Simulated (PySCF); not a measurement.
# C₅FeN₅ (-3): ligand-field states, part 2 of 2

PySCF 2.14.0. Atoms count from 0.

## Step 5: Ligand-field states: state-averaged CASSCF (apical angle at 105°) in water

The job: settings as JSON, then the geometry in Å.

```
{"job": {"kind": "lf", "basis": {"metal": "x2c-TZVPall", "ligand": "x2c-SVPall"}, "nevpt": true, "solvent": "water", "reuse": true}, "charge": -3, "metal": "Fe", "open_shell": "d6"}
Fe     0.000000     0.000000     0.000000
C      0.000000     0.000000     1.950000
N      0.000000     0.000000     3.115000
C      1.883555     0.000000    -0.504697
N      3.008859     0.000000    -0.806221
C     -1.883555     0.000000    -0.504697
N     -3.008859     0.000000    -0.806221
C      0.000000     1.883555    -0.504697
N      0.000000     3.008859    -0.806221
C     -0.000000    -1.883555    -0.504697
N     -0.000000    -3.008859    -0.806221
```

With the program's defaults for keys left out, this is: state-averaged CASSCF of the metal d shell, SC-NEVPT2 on the averaged canonical orbitals, state-interaction spin-orbit coupling.

The log of the run:

```text
basis functions 188, electrons 94, active (6e, 5o)
start from the orbitals of the previous structure
stage 1: DIIS on the effective Fock matrix, level shift 0.30
cycle   1  E = -1721.1092942313  dE = -1.721e+03  max|g| = 2.926e+00
cycle   2  E = -1731.5375497518  dE = -1.043e+01  max|g| = 8.340e-01
cycle   3  E = -1732.5461418287  dE = -1.009e+00  max|g| = 4.665e-01
cycle   4  E = -1732.8047395759  dE = -2.586e-01  max|g| = 1.500e-01
cycle   5  E = -1732.8512881053  dE = -4.655e-02  max|g| = 1.269e-01
cycle   6  E = -1732.8958507818  dE = -4.456e-02  max|g| = 5.103e-02
cycle   7  E = -1732.9023732510  dE = -6.522e-03  max|g| = 3.668e-02
cycle   8  E = -1732.9052038314  dE = -2.831e-03  max|g| = 2.451e-02
cycle   9  E = -1732.9062505454  dE = -1.047e-03  max|g| = 1.580e-02
cycle  10  E = -1732.9066074649  dE = -3.569e-04  max|g| = 1.062e-02
...
cycle  32  E = -1732.9071034139  dE = -1.417e-10  max|g| = 7.932e-05
cycle  33  E = -1732.9071034113  dE =  2.607e-09  max|g| = 8.356e-05
cycle  34  E = -1732.9071034221  dE = -1.079e-08  max|g| = 7.572e-05
cycle  35  E = -1732.9071034252  dE = -3.175e-09  max|g| = 5.682e-05
cycle  36  E = -1732.9071034258  dE = -5.439e-10  max|g| = 4.726e-05
cycle  37  E = -1732.9071034258  dE = -6.480e-11  max|g| = 5.487e-05
cycle  38  E = -1732.9071034252  dE =  6.521e-10  max|g| = 6.596e-05
cycle  39  E = -1732.9071034235  dE =  1.668e-09  max|g| = 7.609e-05
cycle  40  E = -1732.9071034218  dE =  1.673e-09  max|g| = 8.169e-05
stage 2: quasi-Newton rotations from the point of smallest gradient
cycle  42  E = -1732.9071034373  dE = -1.155e-08  max|g| = 9.129e-06
converged average energy = -1732.9071034373

 mult deg   label        CASSCF/cm-1   NEVPT2/cm-1
   3   2   3E                  0.0           0.0
   1   1   1A1              4789.6        2704.5
   3   1   3A2              4656.4        5794.4
   3   1   3B2              5521.7        6312.3
   1   2   1E               9340.8        9028.0
   5   1   5B2               -65.4        9893.9
   5   2   5E                289.0       11116.8
   1   1   1B2             16752.0       16184.8
   1   1   1B1             15375.8       16530.0
   5   1   5A1              4707.5       16833.3
   3   2   3E              15513.0       18943.9
   1   1   1B2             19537.1       19935.1
   1   1   1A1             21966.2       23739.7
   3   1   3A2             17086.2       24479.2
   3   2   3E              18021.1       25649.3
   3   1   3B2             20666.0       28907.4
   1   2   1E              25766.8       28940.8
   3   1   3A2             21784.1       29751.1
   3   2   3E              21615.1       30286.9
   3   1   3A1             22965.1       32191.5
   1   1   1A2             25077.4       32296.2
   3   1   3B1             23211.0       32487.5
   3   2   3E              24941.7       32632.8
   3   1   3B2             27542.6       34516.4
   3   2   3E              26887.4       34995.0
   3   2   3E              28781.5       35065.5
   3   1   3A1             26283.7       35538.1
   1   2   1E              28240.3       36245.4
   3   1   3B1             28766.5       37871.8
   3   1   3B2             30861.9       39138.5
   3   1   3A1             31888.7       40740.6
   1   2   1E              37364.3       40749.1
   5   1   5B1             22876.8       40979.2
   1   1   1B2             34395.9       41116.0
   1   1   1A2             33991.7       41825.4
   1   1   1B1             33378.1       42786.2
   1   1   1A1             36224.4       43843.0
   1   1   1A1             39817.7       44369.5
   1   2   1E              39263.2       46001.8
   1   1   1B2             39559.1       46285.9
   1   2   1E              41970.4       47653.4
   1   1   1B1             41251.0       47812.8
   3   1   3A2             39997.4       51954.5
   3   1   3B1             40782.4       52926.9
   3   2   3E              41555.6       55619.8
   3   1   3B1             47107.9       59731.6
   3   2   3E              55458.3       60266.2
   1   1   1A2             54373.9       60700.2
   1   1   1B1             52405.1       61707.7
   3   1   3A2             46729.1       62694.8
   3   2   3E              48172.1       63021.1
   3   1   3A1             48893.3       63445.2
   1   1   1A1             50663.0       63493.5
   1   1   1A1             65210.0       64221.7
   3   1   3B1             58093.2       65496.2
   1   1   1A1             53979.8       66439.5
   1   2   1E              56928.6       66637.4
   1   2   1E              52278.5       67133.1
   3   1   3A2             61071.7       67826.3
   1   1   1B1             56604.3       68732.2

spin-orbit levels / cm-1
      0.00  x1  3E 0.99
     22.24  x1  3E 1.00
    197.22  x2  3E 0.99
    264.81  x1  3E 0.95 1A1 0.04
    432.82  x1  3E 1.00
   3063.75  x1  1A1 0.96 3E 0.04
   6014.70  x2  3A2 0.98
   6053.02  x1  3A2 0.99
   6522.70  x2  3B2 0.99
   6553.94  x1  3B2 0.99
   9325.04  x2  1E 0.98
  10092.18  x1  5B2 0.96 5E 0.04
  10098.29  x2  5B2 0.97 5E 0.03
  10117.41  x1  5B2 0.99
  10117.88  x1  5B2 0.99
  11199.68  x2  5E 0.98
  11283.33  x1  5E 0.99
  11314.14  x1  5E 0.96 5B2 0.04
  11386.19  x2  5E 0.98
  11446.39  x1  5E 0.98
  11485.22  x1  5E 0.99
  11536.99  x2  5E 1.00
  16365.67  x1  1B2 0.97
  16764.00  x1  1B1 0.98
  17041.93  x1  5A1 0.97
  17044.29  x1  5A1 0.97
  17087.44  x2  5A1 0.98
  17103.66  x1  5A1 0.99
  19167.77  x1  3E 0.99
  19176.17  x1  3E 1.00
```

Run time: 25 s. Hardware: 1 thread of Arm Neoverse V2, shared host; peak memory 0.55 GiB.

Warnings kept with the result: strongly covalent, metal-shell active space is small for this complex.

Key values:

```
             quantity     value
spin-orbit constant ζ  374 cm⁻¹
```

Powder susceptibility:

```
T (K)  χT (cm³ K/mol)  μ(eff)
    2           0.161    1.14
   20           1.100    2.96
  100           1.547    3.52
  300           1.535    3.50
```

## Step 6: Ligand-field states: state-averaged CASSCF (apical angle at 110°) in water

The job: settings as JSON, then the geometry in Å.

```
{"job": {"kind": "lf", "basis": {"metal": "x2c-TZVPall", "ligand": "x2c-SVPall"}, "nevpt": true, "solvent": "water", "reuse": true}, "charge": -3, "metal": "Fe", "open_shell": "d6"}
Fe     0.000000     0.000000     0.000000
C      0.000000     0.000000     1.950000
N      0.000000     0.000000     3.115000
C      1.832401     0.000000    -0.666939
N      2.927143     0.000000    -1.065393
C     -1.832401     0.000000    -0.666939
N     -2.927143     0.000000    -1.065393
C      0.000000     1.832401    -0.666939
N      0.000000     2.927143    -1.065393
C     -0.000000    -1.832401    -0.666939
N     -0.000000    -2.927143    -1.065393
```

Level: state-averaged CASSCF of the metal d shell, SC-NEVPT2 on the averaged canonical orbitals, state-interaction spin-orbit coupling.

The log of the run:

```text
basis functions 188, electrons 94, active (6e, 5o)
start from the orbitals of the previous structure
stage 1: DIIS on the effective Fock matrix, level shift 0.30
cycle   1  E = -1727.4331545419  dE = -1.727e+03  max|g| = 2.088e+00
cycle   2  E = -1732.3526941576  dE = -4.920e+00  max|g| = 6.325e-01
cycle   3  E = -1732.7978497222  dE = -4.452e-01  max|g| = 1.829e-01
cycle   4  E = -1732.8321833933  dE = -3.433e-02  max|g| = 1.852e-01
cycle   5  E = -1732.8635037305  dE = -3.132e-02  max|g| = 1.604e-01
cycle   6  E = -1732.8955375334  dE = -3.203e-02  max|g| = 2.906e-02
cycle   7  E = -1732.8970087474  dE = -1.471e-03  max|g| = 2.633e-02
cycle   8  E = -1732.8970497701  dE = -4.102e-05  max|g| = 2.263e-02
cycle   9  E = -1732.8972394681  dE = -1.897e-04  max|g| = 2.015e-02
cycle  10  E = -1732.8977842134  dE = -5.447e-04  max|g| = 1.898e-02
cycle  11  E = -1732.8983235332  dE = -5.393e-04  max|g| = 1.224e-02
cycle  12  E = -1732.8984138862  dE = -9.035e-05  max|g| = 1.132e-02
cycle  13  E = -1732.8984003624  dE =  1.352e-05  max|g| = 1.148e-02
cycle  14  E = -1732.8984162460  dE = -1.588e-05  max|g| = 1.143e-02
cycle  15  E = -1732.8985196193  dE = -1.034e-04  max|g| = 1.005e-02
cycle  16  E = -1732.8985991751  dE = -7.956e-05  max|g| = 9.590e-03
cycle  17  E = -1732.8986664010  dE = -6.723e-05  max|g| = 7.685e-03
cycle  18  E = -1732.8987106959  dE = -4.429e-05  max|g| = 6.702e-03
cycle  19  E = -1732.8987290634  dE = -1.837e-05  max|g| = 6.364e-03
cycle  20  E = -1732.8987427194  dE = -1.366e-05  max|g| = 4.989e-03
cycle  21  E = -1732.8987514143  dE = -8.695e-06  max|g| = 4.130e-03
cycle  22  E = -1732.8987553495  dE = -3.935e-06  max|g| = 3.723e-03
cycle  23  E = -1732.8987578671  dE = -2.518e-06  max|g| = 3.486e-03
cycle  24  E = -1732.8987609233  dE = -3.056e-06  max|g| = 3.762e-03
cycle  25  E = -1732.8987606203  dE =  3.030e-07  max|g| = 4.150e-03
cycle  26  E = -1732.8987582572  dE =  2.363e-06  max|g| = 4.053e-03
stage 2: quasi-Newton rotations from the point of smallest gradient
cycle  28  E = -1732.8987921527  dE = -3.429e-05  max|g| = 1.172e-03
cycle  29  E = -1732.8987930865  dE = -9.338e-07  max|g| = 1.568e-03
cycle  30  E = -1732.8987952145  dE = -2.128e-06  max|g| = 2.615e-04
cycle  31  E = -1732.8987953506  dE = -1.361e-07  max|g| = 1.515e-04
cycle  32  E = -1732.8987954152  dE = -6.461e-08  max|g| = 7.328e-05
cycle  33  E = -1732.8987954232  dE = -8.036e-09  max|g| = 2.792e-05
cycle  34  E = -1732.8987954244  dE = -1.209e-09  max|g| = 5.127e-06
converged average energy = -1732.8987954244

 mult deg   label        CASSCF/cm-1   NEVPT2/cm-1
   3   2   3E                  0.0           0.0
   3   1   3A2              2752.8        3258.9
   1   1   1A1              6622.6        5225.6
   3   1   3B2              6060.7        7309.5
   5   1   5B2             -1552.4        8255.0
   1   2   1E               9330.3        9000.1
   5   2   5E               -490.8       10448.8
   5   1   5A1              2042.5       13727.3
   1   1   1B1             13377.2       13901.1
   1   1   1B2             14916.5       14353.8
   3   2   3E              14330.5       17572.5
   1   1   1B2             19821.5       20323.7
   1   1   1A1             20109.9       21306.3
   3   2   3E              17805.9       25771.6
   3   1   3A2             17949.7       26339.7
   3   1   3B2             19074.0       27120.8
   1   2   1E              24144.4       27242.1
   3   1   3A2             20054.5       27561.0
   3   2   3E              20714.3       29528.4
   3   1   3A1             20929.6       30250.0
   3   1   3B1             21572.4       30765.7
   3   2   3E              22910.1       31251.3
   3   2   3E              26985.2       32141.5
   3   1   3A1             23885.1       32386.5
   3   1   3B2             25711.0       33114.9
   3   2   3E              25887.0       33995.8
   1   1   1A2             26051.9       34052.9
   3   1   3B2             28420.3       35524.6
   1   2   1E              27625.8       36065.6
   3   1   3B1             27499.3       36561.3
   3   1   3A1             29175.3       37489.1
   5   1   5B1             20411.4       38450.1
   1   1   1B2             32557.8       39199.9
   1   1   1A2             32028.7       39629.4
   1   1   1B1             30949.4       40104.4
   1   2   1E              36907.3       40583.2
   1   1   1A1             33833.0       41374.0
   1   1   1A1             38351.2       42430.6
   1   1   1B2             37240.7       43085.9
   1   2   1E              39178.4       43984.1
   1   2   1E              37953.0       44809.9
   1   1   1B1             40465.7       47355.9
   3   1   3A2             37377.6       49019.7
   3   1   3B1             38457.6       50848.8
   3   2   3E              39540.0       54007.6
   3   1   3B1             44765.7       57242.2
   1   1   1A2             51975.8       57834.8
   3   2   3E              53833.2       58438.2
   1   1   1B1             50049.0       59696.0
   3   1   3A2             43716.5       59789.3
   3   1   3A1             46204.8       60703.2
   3   2   3E              45721.5       60926.1
   1   1   1A1             51747.5       63122.2
   3   1   3B1             56157.5       63208.1
   1   1   1A1             63881.0       63289.0
   1   2   1E              54281.2       63850.2
   1   1   1A1             49490.8       64353.8
   3   1   3A2             58199.4       64658.0
   3   2   3E              56403.9       65213.4
   1   2   1E              50455.5       65702.5

spin-orbit levels / cm-1
      0.00  x1  3E 1.00
     21.98  x1  3E 1.00
    182.47  x2  3E 0.99
    294.48  x1  3E 0.97
    429.11  x1  3E 1.00
   3507.57  x2  3A2 0.99
   3543.41  x1  3A2 0.98
   5522.20  x1  1A1 0.99
   7492.80  x2  3B2 0.97
   7538.79  x1  3B2 0.99
   8474.61  x1  5B2 0.99
   8477.47  x2  5B2 0.99
   8486.32  x1  5B2 0.99
   8486.45  x1  5B2 0.99
   9295.80  x2  1E 0.98
  10530.28  x2  5E 0.99
  10616.09  x1  5E 0.99
  10618.40  x1  5E 0.98
  10699.70  x2  5E 0.98
  10758.01  x1  5E 0.98
  10812.90  x1  5E 0.99
  10868.34  x2  5E 1.00
  13956.79  x1  5A1 0.99
  13957.26  x1  5A1 0.98
  14007.47  x2  5A1 0.98
  14023.54  x1  5A1 0.98
  14146.71  x1  1B1 0.99
  14559.83  x1  1B2 0.98
  17786.53  x1  3E 0.99
  17812.52  x1  3E 1.00
```

It took 21 s on 1 thread of Arm Neoverse V2, shared host; peak memory 0.54 GiB.

Warnings kept with the result: strongly covalent, metal-shell active space is small for this complex.

Key values:

```
             quantity     value
spin-orbit constant ζ  373 cm⁻¹
```

Powder susceptibility:

```
T (K)  χT (cm³ K/mol)  μ(eff)
    2           0.164    1.14
   20           1.112    2.98
  100           1.583    3.56
  300           1.600    3.58
```

## Step 7: The runs side by side

From the NEVPT2 states (cm⁻¹; the spread is that of the fitted one-electron ligand-field levels):

```
step              setting  ground state   next state  orbital spread  Racah B    ζ  μ(eff), 300 K
   2             as given            3E   1A1 at 329           28566      990  376           3.02
   3   apical angle at 90           1A1   3E at 3322           28993      954  379           0.71
   4   apical angle at 95           1A1   3E at 1719           28494      949  377           0.81
   5  apical angle at 105            3E  1A1 at 2704           27851      972  374           3.50
   6  apical angle at 110            3E  3A2 at 3259           27083      947  373           3.58
```

## Step 8: What came out

This closing draws on all 2 parts.

| quantity | value |
| --- | --- |
| spin-orbit constant ζ (step 2, state-averaged CASSCF in water) | 376 cm⁻¹ |
| ground multiplicity, μ(eff) at 300 K (step 2, 5 donors at 1.95 Å) | 3, 3.02 μB |
| ground multiplicity, μ(eff) at 300 K (step 3, 5 donors at 1.95 Å) | 1, 0.71 μB |
| ground multiplicity, μ(eff) at 300 K (step 4, 5 donors at 1.95 Å) | 1, 0.81 μB |
| ground multiplicity, μ(eff) at 300 K (step 5, 5 donors at 1.95 Å) | 3, 3.50 μB |
| ground multiplicity, μ(eff) at 300 K (step 6, 5 donors at 1.95 Å) | 3, 3.58 μB |

**Reading.** In step 2 the ground spin is not settled: NEVPT2 puts multiplicity 3 lowest, 328 cm⁻¹ below multiplicity 1, within the method's error. In step 2, χT goes from 0.00 at 2 K to 1.14 cm³ K/mol at 300 K, as higher levels fill or mix in. In step 3 the ground spin is not settled: NEVPT2 puts multiplicity 1 lowest, 3322 cm⁻¹ below multiplicity 3, and CASSCF favours 3. In step 4 the ground spin is not settled: NEVPT2 puts multiplicity 1 lowest, 1719 cm⁻¹ below multiplicity 3, and CASSCF favours 3. In step 5 the ground spin is not settled: NEVPT2 puts multiplicity 3 lowest, 2704 cm⁻¹ below multiplicity 1, and CASSCF favours 5. In step 6 the ground spin is not settled: NEVPT2 puts multiplicity 3 lowest, 5226 cm⁻¹ below multiplicity 1, and CASSCF favours 5. The spread of the ligand-field levels runs from 27083 cm⁻¹ (apical angle at 110) to 28993 cm⁻¹ (apical angle at 90); μ(eff) at 300 K: 0.71 to 3.58 μB; the ground multiplicity changes (3, 1). The bonding is strongly covalent, and an active space of the metal's shell alone is small for it, so these values are rough.
